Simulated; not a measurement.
# CdBr2: a Br atom hops into a vacancy

Aim: the barrier for Br6 to jump 3.99 Å into the empty Br site beside it, in a 2×2×1 supercell of CdBr2 with one Br atom removed. The band relaxes its own ends first.

The COD entry's cell or inner coordinates are ideal or old and differ from later refinements, so a difference from it is no clean test against experiment.

All numbers below are computed with an electronic-structure code (DFT PBEsol, plane waves, PAW, scalar-relativistic, no spin polarisation).

### Step 1. The starting structure

The cell holds 23 atoms (Br15Cd8): a = 8.072 Å, b = 8.072 Å, c = 12.722 Å, α = 90.00°, β = 90.00°, γ = 60.00°.

The empty site lies at (2.03, 3.49, 9.54) Å, and Br6 starts at (0.03, 0.04, 9.52) Å. All atoms were shaken by about 0.02 Å to break the symmetry.

The coordinates stand in the first input below.

### Step 2. Nudged elastic band

crystal.atoms is the first end and neb.final_atoms the second, which differs in Br6 alone.

File input.yaml:

```yaml
crystal:
  lattice:
    - [4.036056, 6.990654, 0.0]
    - [-4.036056, 6.990654, 0.0]
    - [0.0, 0.0, 12.721935]
  atoms:
    - { symbol: Br, position: [0.16705167, 0.1684263, 0.0017703] }
    - { symbol: Br, position: [0.33358565, 0.33280472, 0.49749208] }
    - { symbol: Cd, position: [0.16519784, 0.16621076, 0.3773538] }
    - { symbol: Cd, position: [0.33135291, 0.33126188, 0.87344412] }
    - { symbol: Br, position: [0.00074281, 0.00357661, 0.25296252] }
    - { symbol: Br, position: [0.00669231, -0.00102265, 0.74854385] }
    - { symbol: Br, position: [0.16644408, 0.66692861, 0.00139915] }
    - { symbol: Br, position: [0.33227886, 0.8358615, 0.49952713] }
    - { symbol: Cd, position: [0.16916508, 0.66393076, 0.37365789] }
    - { symbol: Cd, position: [0.3269459, 0.83766013, 0.87477264] }
    - { symbol: Br, position: [-0.00427222, 0.49937465, 0.24884653] }
    - { symbol: Br, position: [-0.00209098, 0.49920381, 0.75078996] }
    - { symbol: Br, position: [0.66690213, 0.16452713, 0.00034065] }
    - { symbol: Br, position: [0.83137968, 0.33723514, 0.49952233] }
    - { symbol: Cd, position: [0.67159351, 0.16613458, 0.37349348] }
    - { symbol: Cd, position: [0.83813324, 0.3285621, 0.87304422] }
    - { symbol: Br, position: [0.50188917, -0.00264794, 0.25275113] }
    - { symbol: Br, position: [0.66671413, 0.65729179, 0.00444998] }
    - { symbol: Br, position: [0.82997456, 0.83542446, 0.50141639] }
    - { symbol: Cd, position: [0.66675466, 0.66579477, 0.37292856] }
    - { symbol: Cd, position: [0.83049582, 0.83438673, 0.8758633] }
    - { symbol: Br, position: [0.4982503, 0.50535553, 0.25157974] }
    - { symbol: Br, position: [0.50051079, 0.49801114, 0.74991511] }
kpoints:
  mp_grid: { grid: [2, 2, 1] }
magnetization:
  spin_polarized: false
scf:
  occupations: { method: cold, width: 0.15 }
hamiltonian:
  pseudopotentials: { kind: paw }
  xc: pbesol
basis:
  ecutwfc: 420
neb:
  images: 3
  relax_end_points: true
  climbing: true
  f_tol: 0.05
  max_iterations: 40
  order_check: false
  final_atoms:
    - { symbol: Br, position: [0.16705167, 0.1684263, 0.0017703] }
    - { symbol: Br, position: [0.33358565, 0.33280472, 0.49749208] }
    - { symbol: Cd, position: [0.16519784, 0.16621076, 0.3773538] }
    - { symbol: Cd, position: [0.33135291, 0.33126188, 0.87344412] }
    - { symbol: Br, position: [0.00074281, 0.00357661, 0.25296252] }
    - { symbol: Br, position: [0.5017941, -0.00200582, 0.75022681] }
    - { symbol: Br, position: [0.16644408, 0.66692861, 0.00139915] }
    - { symbol: Br, position: [0.33227886, 0.8358615, 0.49952713] }
    - { symbol: Cd, position: [0.16916508, 0.66393076, 0.37365789] }
    - { symbol: Cd, position: [0.3269459, 0.83766013, 0.87477264] }
    - { symbol: Br, position: [-0.00427222, 0.49937465, 0.24884653] }
    - { symbol: Br, position: [-0.00209098, 0.49920381, 0.75078996] }
    - { symbol: Br, position: [0.66690213, 0.16452713, 0.00034065] }
    - { symbol: Br, position: [0.83137968, 0.33723514, 0.49952233] }
    - { symbol: Cd, position: [0.67159351, 0.16613458, 0.37349348] }
    - { symbol: Cd, position: [0.83813324, 0.3285621, 0.87304422] }
    - { symbol: Br, position: [0.50188917, -0.00264794, 0.25275113] }
    - { symbol: Br, position: [0.66671413, 0.65729179, 0.00444998] }
    - { symbol: Br, position: [0.82997456, 0.83542446, 0.50141639] }
    - { symbol: Cd, position: [0.66675466, 0.66579477, 0.37292856] }
    - { symbol: Cd, position: [0.83049582, 0.83438673, 0.8758633] }
    - { symbol: Br, position: [0.4982503, 0.50535553, 0.25157974] }
    - { symbol: Br, position: [0.50051079, 0.49801114, 0.74991511] }
```

Run with:

```bash
dft run input.yaml --threads 4 --pin off --max-ram 8192MiB --backend cpu --events-out ev --progress --plain --runs-dir out
```

Standard output:

```text
Warning: neb: disabling space-group detection — the band's intermediate images generally break the endpoint symmetry, so no spatial operation reduces the k-mesh or symmetrises the density, except that a semilocal band can use its path's symmetry ahead of convergence; time reversal is kept, so that k and −k are solved as one point where they differ and the mesh holds both, and exact exchange and, on two spinor components, a DFT+U term hold to it where the run has them: on two components no moment then forms, and a state that bears one, which a typed moment (crystal.atoms[].spin; refused beside efield: under a hybrid functional) reaches, can lie lower, under hf by electronvolts; crystal.symmetry.detect: false (a key that needs symmetry detection or time reversal refuses this as the deck is read) with time_reversal: false beside it drops time reversal too
Warning: RAYON_NUM_THREADS=4 ignored (pool sized by the plan → 4); use --threads N
Engine: dft, aarch64-unknown-linux-gnu
Pseudopotentials: kind: paw
Pseudopotential: Br, paw, valence charge 7, recommended cutoff 420 eV (normal), Br.paw
Pseudopotential: Cd, paw, valence charge 20, recommended cutoff 420 eV (normal), Cd.paw
Functional definition: PBEsol
  exchange = pbesol_x
  correlation = pbesol_c
parallel-image band execution: 3 concurrent image workers
NEB image 0
Crystal: 23 atoms, lattice volume = 717.890 Å³
Basis set: ecut = 420 eV, 14113 PW (Γ), exchange–correlation on 108×108×180 points (8 copies of the dense FFT grid, shifted against one another)
Bands: 159, of which v1, the nominal top of the filled ones, is band 133 counted from 1 (132 counted from 0)
Symmetry: 1 space group operations
k-points: 4
Non-local potential: Br, projectors of the file, l = 0: 2, l = 1: 2, l = 2: 2
Non-local potential: Cd, projectors of the file, l = 0: 3, l = 1: 2, l = 2: 2, l = 3: 1
PAW form: soft (Blöchl's): semilocal exchange-correlation on the pseudo side does not see the compensation charge
PAW frozen core: Br, regenerated for the run's functional, and the local potential with it (the file was generated under x = pbe(κ = 0.804, μ = 0.2195149727645171), c = pbe(β = 0.06672455060314922))
PAW frozen core: Cd, regenerated for the run's functional, and the local potential with it (the file was generated under x = pbe(κ = 0.804, μ = 0.2195149727645171), c = pbe(β = 0.06672455060314922))
PAW one-centre angular grid: Br, 110 points (default); XC on 64 Gauss nodes
PAW one-centre angular grid: Cd, 590 points (default); XC on 64 Gauss nodes
Initial density: superposition of atomic densities (neutral atoms: chi_scale 0, normalization atom), corrected by the library's trained network
Initial wavefunctions: pseudopotential atomic-orbital guess
Functional: x = pbesol(κ = 0.804, μ = 0.12345679012345678), c = pbesol(β = 0.046)
SCF iter   1: F=—  HF=-106536.913672 eV  |F-HF|=—  |Δ(HF+E_count)|=         —  Δρ=3.37e-3  dr2=1.65e-1  ethr=1.77e-3  ⟨swp⟩=10.2  Hψ=3086  notcnv=0  defer=7
preconditioner: auto → LDOS  [insulator: Δε(μ)=0.799 eV  Ē_g=11.279 eV  σ=0.150 eV  W_gap=0.64  n_scr=134 (ndim 8)  ℏωp=19.6 eV  f_vac=0.124  D(μ)=6.28/eV (n_scr^D=22)  ε∞_Penn≈4.0  β→1.0]
SCF iter   2: F=—  HF=-106536.914424 eV  |F-HF|=—  |Δ(HF+E_count)|=   7.51e-4  S|Δr|=    0.00e0  Δρ=4.00e-3  dr2=1.65e-1  ethr=6.22e-5  ⟨swp⟩=3.0  Hψ=1415  notcnv=0  defer=15
SCF iter   3: F=—  HF=-106536.873676 eV  |F-HF|=—  |Δ(HF+E_count)|=   4.07e-2  S|Δr|=    0.00e0  Δρ=1.66e-3  dr2=4.78e-2  ethr=6.22e-5  ⟨swp⟩=2.0  Hψ=1025  notcnv=0  defer=15
SCF iter   4: F=—  HF=-106536.863970 eV  |F-HF|=—  |Δ(HF+E_count)|=   9.71e-3  S|Δr|=    0.00e0  Δρ=7.26e-4  dr2=1.23e-2  ethr=1.80e-5  ⟨swp⟩=2.0  Hψ=1008  notcnv=0  defer=13
SCF iter   5: F=—  HF=-106536.862156 eV  |F-HF|=—  |Δ(HF+E_count)|=   1.81e-3  S|Δr|=    0.00e0  Δρ=5.14e-4  dr2=6.14e-3  ethr=4.66e-6  ⟨swp⟩=2.0  Hψ=904  notcnv=0  defer=13
SCF iter   6: F=—  HF=-106536.860978 eV  |F-HF|=—  |Δ(HF+E_count)|=   1.18e-3  S|Δr|=    0.00e0  Δρ=2.64e-4  dr2=1.25e-3  ethr=2.32e-6  ⟨swp⟩=2.0  Hψ=904  notcnv=0  defer=13
SCF iter   7: F=—  HF=-106536.860791 eV  |F-HF|=—  |Δ(HF+E_count)|=   1.87e-4  S|Δr|=    0.00e0  Δρ=1.31e-4  dr2=3.79e-4  ethr=4.71e-7  ⟨swp⟩=2.0  Hψ=947  notcnv=0  defer=12
SCF iter   8: F=—  HF=-106536.860718 eV  |F-HF|=—  |Δ(HF+E_count)|=   7.34e-5  S|Δr|=    0.00e0  Δρ=6.32e-5  dr2=7.38e-5  ethr=1.43e-7  ⟨swp⟩=2.0  Hψ=900  notcnv=0  defer=12
SCF iter   9: F=—  HF=-106536.861188 eV  |F-HF|=—  |Δ(HF+E_count)|=   4.70e-4  S|Δr|=    0.00e0  Δρ=3.55e-5  dr2=2.60e-5  ethr=2.79e-8  ⟨swp⟩=2.0  Hψ=898  notcnv=0  defer=12
SCF iter  10: F=—  HF=-106536.861183 eV  |F-HF|=—  |Δ(HF+E_count)|=   4.89e-6  S|Δr|=    0.00e0  Δρ=1.48e-5  dr2=3.41e-6  ethr=9.80e-9  ⟨swp⟩=2.0  Hψ=889  notcnv=0  defer=12
SCF iter  11: F=—  HF=-106536.861183 eV  |F-HF|=—  |Δ(HF+E_count)|=   4.36e-7  S|Δr|=    0.00e0  Δρ=7.71e-6  dr2=8.81e-7  ethr=1.29e-9  ⟨swp⟩=2.0  Hψ=901  notcnv=0  defer=12
SCF iter  12: F=—  HF=-106536.861183 eV  |F-HF|=—  |Δ(HF+E_count)|=   7.62e-8  S|Δr|=    0.00e0  Δρ=3.59e-6  dr2=2.26e-7  ethr=3.32e-10  ⟨swp⟩=2.0  Hψ=904  notcnv=0  defer=12
SCF iter  13: F=-106536.861183 eV  HF=-106536.861183 eV  |F-HF|=5.46e-8  |Δ(HF+E_count)|=   1.75e-8  S|Δr|=    0.00e0  Δρ=2.27e-6  dr2=9.96e-8  ethr=3.77e-11  ⟨swp⟩=4.0  Hψ=2057  notcnv=0
SCF 1 converged in 13 iterations: F = -106536.861183 eV  dr2 = 9.96e-8
NSCF: frozen V_eff on 4 k-points
NEB image 4
[... 15 lines left out ...]
SCF 2 converged in 14 iterations: F = -106536.860304 eV  dr2 = 4.71e-8
NSCF: frozen V_eff on 4 k-points
NEB end point (image 0): max|allowed force component| = 6.065e-1 eV/Å (the criterion of neb.relax_end_points is 1.000e-2)
NEB end point (image 4): max|allowed force component| = 6.132e-1 eV/Å (the criterion of neb.relax_end_points is 1.000e-2)
```

[end of part 1 of 2]

Cost: a run of the calculation behind this (23 atoms in its input) took 8.3 min (wall time) on 4 threads of Arm Neoverse V2, with a peak memory of 3.2 GiB. The host was shared with other jobs. The program was a development build.
